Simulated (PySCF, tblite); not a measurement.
# C9H13N: diradical character, part 2 of 2

tblite 0.8.0 and PySCF 2.14.0. Atoms count from 0. The steps go on from the part before.

### Step 6. Diradical character (C9H13N (triplet)): CASSCF and SC-NEVPT2/def2-SVP, X2C (2,2), geometry of multiplicity 1

The job: settings as JSON, then the geometry in Å.

```
{"job": {"kind": "cas", "basis": "def2-SVP", "active": "natural", "max": 6, "x2c": true}, "charge": 0, "high_spin_multiplicity": 3}
C      3.763962    -0.097321     0.220278
C      2.264325    -0.057546     0.156117
C      1.472671    -1.071283     0.701058
C      0.082627    -1.035040     0.651853
C     -0.594556     0.045466     0.050467
N     -1.973022     0.104360     0.014076
C     -2.622264     1.149071    -0.728092
C     -2.743160    -1.020658     0.466888
C      0.203028     1.063270    -0.517137
C      1.589547     1.004803    -0.455717
H      4.164853     0.717682     0.845662
H      4.216398     0.011827    -0.778555
H      4.121099    -1.046099     0.646001
H      1.956226    -1.927880     1.180199
H     -0.476358    -1.862205     1.088516
H     -2.315976     2.148109    -0.374034
H     -2.415014     1.103848    -1.815834
H     -3.708218     1.073084    -0.588366
H     -2.571759    -1.934652    -0.135687
H     -3.811498    -0.775509     0.412402
H     -2.517499    -1.270127     1.517849
H     -0.261809     1.913387    -1.015958
H      2.166693     1.817483    -0.907631
```

With the program's defaults for keys left out, this is: CASSCF and SC-NEVPT2/def2-SVP spin states, scalar X2C, gas phase.

What it wrote:

```text
start orbitals: natural orbitals of the high-spin HF determinant (converged)
active space: 2 electrons in 2 orbitals, 36 closed; orbitals optimised for multiplicities 3 1
macro   0  E = -402.5970984939  dE =  0.000e+00  |g| = 2.058e-01
macro   1  E = -402.6008348326  dE = -3.736e-03  |g| = 9.564e-02
macro   2  E = -402.6020912484  dE = -1.256e-03  |g| = 2.605e-02
macro   3  E = -402.6022944140  dE = -2.032e-04  |g| = 1.273e-02
macro   4  E = -402.6023452238  dE = -5.081e-05  |g| = 7.776e-03
macro   5  E = -402.6023676767  dE = -2.245e-05  |g| = 3.904e-03
macro   6  E = -402.6023771114  dE = -9.435e-06  |g| = 2.736e-03
macro   7  E = -402.6023798834  dE = -2.772e-06  |g| = 1.503e-03
macro   8  E = -402.6023822567  dE = -2.373e-06  |g| = 1.439e-03
macro   9  E = -402.6023883021  dE = -6.045e-06  |g| = 3.964e-03
macro  10  E = -402.6024280254  dE = -3.972e-05  |g| = 1.708e-02
macro  11  E = -402.6008062097  step rejected
macro  12  E = -402.6024673711  dE = -3.935e-05  |g| = 4.642e-02
macro  13  E = -402.6024893961  dE = -2.202e-05  |g| = 3.763e-02
macro  14  E = -402.6025418356  dE = -5.244e-05  |g| = 3.946e-02
macro  15  E = -402.6022828177  step rejected
macro  16  E = -402.6027347703  dE = -1.929e-04  |g| = 5.321e-02
macro  17  E = -402.6034226650  dE = -6.879e-04  |g| = 2.496e-02
macro  18  E = -402.6039338110  dE = -5.111e-04  |g| = 2.367e-02
macro  19  E = -402.6042496516  dE = -3.158e-04  |g| = 2.579e-02
macro  20  E = -402.6052649523  dE = -1.015e-03  |g| = 4.837e-02
macro  21  E = -402.6057811711  dE = -5.162e-04  |g| = 4.122e-02
macro  22  E = -402.6062011642  dE = -4.200e-04  |g| = 2.146e-02
macro  23  E = -402.6063072877  dE = -1.061e-04  |g| = 1.031e-02
macro  24  E = -402.6063428207  dE = -3.553e-05  |g| = 7.283e-03
macro  25  E = -402.6063849352  dE = -4.211e-05  |g| = 7.811e-03
macro  26  E = -402.6064041804  dE = -1.925e-05  |g| = 6.038e-03
macro  27  E = -402.6064113338  dE = -7.153e-06  |g| = 2.301e-03
macro  28  E = -402.6064124949  dE = -1.161e-06  |g| = 9.260e-04
macro  29  E = -402.6064126854  dE = -1.905e-07  |g| = 4.732e-04
macro  30  E = -402.6064127256  dE = -4.021e-08  |g| = 1.917e-04
CASSCF converged, mean energy = -402.6064127256
2S+1 = 3  root 0  E(CAS) = -402.53037053  E(NEVPT2) = -403.90608860  occupations 1.000 1.000
2S+1 = 1  root 0  E(CAS) = -402.68245492  E(NEVPT2) = -404.06254297  occupations 1.947 0.053
2S+1 = 1  root 1  E(CAS) = -402.37857087  E(NEVPT2) = -403.88660728  occupations 1.196 0.804
2S+1 = 1  root 2  E(CAS) = -402.20092694  E(NEVPT2) = -403.81468797  occupations 1.953 0.047
D(spin-spin) = -0.0810 cm-1, E/D = 0.279
D(spin-orbit) = 0.0000 cm-1, D(total) = -0.0810 cm-1, E/D = 0.279
```

It took 49 s on 1 thread of Arm Neoverse V2, shared host; peak memory 0.64 GiB.

In short:

```tsv
quantity	value
low less high spin (NEVPT2)	-98.2 kcal/mol
diradical index y0	0.05
zero-field D	-0.081 cm⁻¹
```

### Step 7. Diradical character (C₉H₁₃N (triplet)): B3LYP/def2-SVP, other SCF options, geometry of multiplicity 1

The job, as its differences from that of step 6:

```diff
@@ -1,2 +1,2 @@
-{"job": {"kind": "cas", "basis": "def2-SVP", "active": "natural", "max": 6, "x2c": true}, "charge": 0, "high_spin_multiplicity": 3}
+{"job": {"kind": "bs", "xc": "B3LYP", "basis": "def2-SVP", "rks": true, "grid": 1, "scf": {"max_cycle": 4}}, "charge": 0, "high_spin_multiplicity": 3}
 C      3.763962    -0.097321     0.220278
```

Level: B3LYP/def2-SVP high-spin, broken-symmetry and restricted single points, gas phase.

What it wrote:

```text
high-spin state, multiplicity 3
final grid: 83880 points
cycle   1  E = -404.9630780343  dE =  1.498e+00  |g| = 4.772e-01  |ddm| = 4.146e+00
cycle   2  E = -404.1846464352  dE =  7.784e-01  |g| = 1.114e+00  |ddm| = 8.657e+00
cycle   3  E = -405.0728129878  dE = -8.882e-01  |g| = 2.096e-01  |ddm| = 8.607e+00
cycle   4  E = -405.1004137572  dE = -2.760e-02  |g| = 7.509e-02  |ddm| = 3.245e-01
SCF not converged, last energy = -405.1004137572

broken-symmetry state, M_S = 0, start: spins of the second site flipped
final grid: 83880 points
cycle   1  E = -405.2109312745  dE = -1.221e-01  |g| = 2.132e-01  |ddm| = 1.192e+00
cycle   2  E = -405.1856922170  dE =  2.524e-02  |g| = 3.342e-01  |ddm| = 6.681e-01
cycle   3  E = -405.2411921890  dE = -5.550e-02  |g| = 4.085e-02  |ddm| = 3.705e-01
cycle   4  E = -405.2422766660  dE = -1.084e-03  |g| = 1.865e-02  |ddm| = 6.638e-02
SCF not converged, last energy = -405.2422766660

<S^2> high spin = 2.0071, broken symmetry = 0.0074
E(HS) - E(BS) = 31135.31 cm-1
J_noodleman = -31135.31 cm-1
J_unprojected = -15567.65 cm-1
J_yamaguchi = -15569.77 cm-1

restricted closed-shell singlet
final grid: 83880 points
cycle   1  E = -405.1492528524  dE =  6.627e-02  |g| = 6.111e-01  |ddm| = 1.110e+00
cycle   2  E = -404.9291951525  dE =  2.201e-01  |g| = 1.138e+00  |ddm| = 1.845e+00
cycle   3  E = -405.2401189493  dE = -3.109e-01  |g| = 1.042e-01  |ddm| = 1.195e+00
cycle   4  E = -405.2418976700  dE = -1.779e-03  |g| = 5.806e-02  |ddm| = 1.657e-01
SCF not converged, last energy = -405.2418976700
```

It took 36 s on 1 thread of Arm Neoverse V2, shared host; peak memory 0.9 GiB.

Diagnosis: the input is at fault (too few SCF cycles), so numbers printed on the way are no properties; the log names what stopped the run.

### Step 8. The levels compared

J for H = −2J S1·S2; the gap is low spin less high spin (projected; unprojected where the broken-symmetry state collapsed; or NEVPT2):

```tsv
step	level	geometry	J (cm⁻¹)	gap (kcal/mol)	time
4	CASSCF and SC-NEVPT2/def2-SVP (2,2)	geometry of multiplicity 1	–	-98.2	48 s
5	B3LYP/def2-SVP	geometry of multiplicity 1	–	-87.7	84 s
6	CASSCF and SC-NEVPT2/def2-SVP, X2C (2,2)	geometry of multiplicity 1	–	-98.2	49 s
```

CASSCF times leave out a start SCF that an earlier step had already made.

### Step 9. What came out

The summary covers parts 1 to 2.

| quantity | value |
| --- | --- |
| low less high spin (NEVPT2) (step 4, CASSCF and SC-NEVPT2/def2-SVP (2,2), geometry of multiplicity 1) | -98.2 kcal/mol |
| diradical index y0 (step 4, CASSCF and SC-NEVPT2/def2-SVP (2,2), geometry of multiplicity 1) | 0.05 |
| zero-field D (step 4, CASSCF and SC-NEVPT2/def2-SVP (2,2), geometry of multiplicity 1) | -0.081 cm⁻¹ |
| runs | 1 failed, 0 ended on unsound input |

What this shows: In steps 4, 6 y0 is under 0.15: in the low-spin state the magnetic electrons pair up in one orbital, so J is a formal number and only the gap is given.
